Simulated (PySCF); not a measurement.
# C3H9DyO3 (Dy(OCH3)3): the cost of one run

Program: PySCF 2.14.0. Level of theory: B3LYP, Dy lcecp-1-SVP with ECP55, O def2-SVP, C def2-SVP, H def2-SVP; scalar-relativistic core potentials, no spin–orbit coupling. These are calculated values, not measurements.

2 further runs of the same task are left out: 1 for a known fault of the program, 1 that didn't finish.

### 1 Starting geometry

16 atoms, charge 0, spin multiplicity 1.

Bond lengths: Dy1–O2 2.056 Å, Dy1–O7 2.056 Å, Dy1–O12 2.056 Å, O2–C3 1.410 Å, C3–H4 1.090 Å, C3–H5 1.090 Å, C3–H6 1.090 Å, O7–C8 1.410 Å, C8–H9 1.090 Å, C8–H10 1.090 Å, C8–H11 1.090 Å, O12–C13 1.410 Å, C13–H14 1.090 Å, C13–H15 1.090 Å, C13–H16 1.090 Å. Angles: O2–Dy1–O7 120.0°, O2–Dy1–O12 120.0°, O7–Dy1–O12 120.0°, Dy1–O2–C3 180.0°, O2–C3–H4 109.5°, O2–C3–H5 109.5°, O2–C3–H6 109.5°, H4–C3–H5 109.5°, H4–C3–H6 109.5°, H5–C3–H6 109.5°, Dy1–O7–C8 180.0°, O7–C8–H9 109.5°, O7–C8–H10 109.5°, O7–C8–H11 109.5°, H9–C8–H10 109.5°, H9–C8–H11 109.5°, H10–C8–H11 109.5°, Dy1–O12–C13 180.0° and more.

As a file:

```xyz
16
C3H9DyO3
Dy    0.00000    0.00000    0.00000
O     2.05590    0.00000    0.00000
C     3.46590    0.00000    0.00000
H     3.82920    0.51380   -0.89000
H     3.82920    0.51380    0.89000
H     3.82920   -1.02770    0.00000
O    -1.02790    1.78050    0.00000
C    -1.73290    3.00160    0.00000
H    -2.35960    3.05930   -0.89000
H    -2.35960    3.05930    0.89000
H    -1.02460    3.83000    0.00000
O    -1.02800   -1.78050    0.00000
C    -1.73300   -3.00160    0.00000
H    -1.46960   -3.57310   -0.89000
H    -1.46960   -3.57310    0.89000
H    -2.80460   -2.80230    0.00000
```

Formal oxidation states: Dy +3. Each metal's 9 4f electrons lie in its core potential, so multiplicities, spins and levels count the valence alone.

### 2 SCF at the start, singlet

run.py (the lines that set the calculation) reads:

```python
mol = gto.M(atom='''
Dy     0.00000     0.00000     0.00000
O      2.05590     0.00000     0.00000
C      3.46590     0.00000     0.00000
H      3.82920     0.51380    -0.89000
H      3.82920     0.51380     0.89000
H      3.82920    -1.02770     0.00000
O     -1.02790     1.78050     0.00000
C     -1.73290     3.00160     0.00000
H     -2.35960     3.05930    -0.89000
H     -2.35960     3.05930     0.89000
H     -1.02460     3.83000     0.00000
O     -1.02800    -1.78050     0.00000
C     -1.73300    -3.00160     0.00000
H     -1.46960    -3.57310    -0.89000
H     -1.46960    -3.57310     0.89000
H     -2.80460    -2.80230     0.00000''',
    basis={'Dy': 'lcecp-1-SVP', 'O': 'def2-SVP', 'C': 'def2-SVP', 'H': 'def2-SVP'},
    ecp={'Dy': 'lcecp-1-SVP'},
    charge=0, spin=0)
mf = dft.RKS(mol, xc='B3LYP')
mf.grids.atom_grid = (50, 194)  # f atoms: unpruned, at least (60, 302)
mf = mf.density_fit()  # fitting sets: Dy AutoAux, O def2-universal-JKFIT, C def2-universal-JKFIT, H def2-universal-JKFIT
mf.conv_tol = 1e-08; mf.max_cycle = 55
mf.kernel(dm0)  # dm0: free metal ions and neutral atoms
```

Command:

```bash
$ OMP_NUM_THREADS=4 python run.py
```

**Question.** How long does this run take on 4 threads of Arm Neoverse V1, shared host, and how much memory does it need?

About 5.1 s, with a peak of 1.1 GiB.
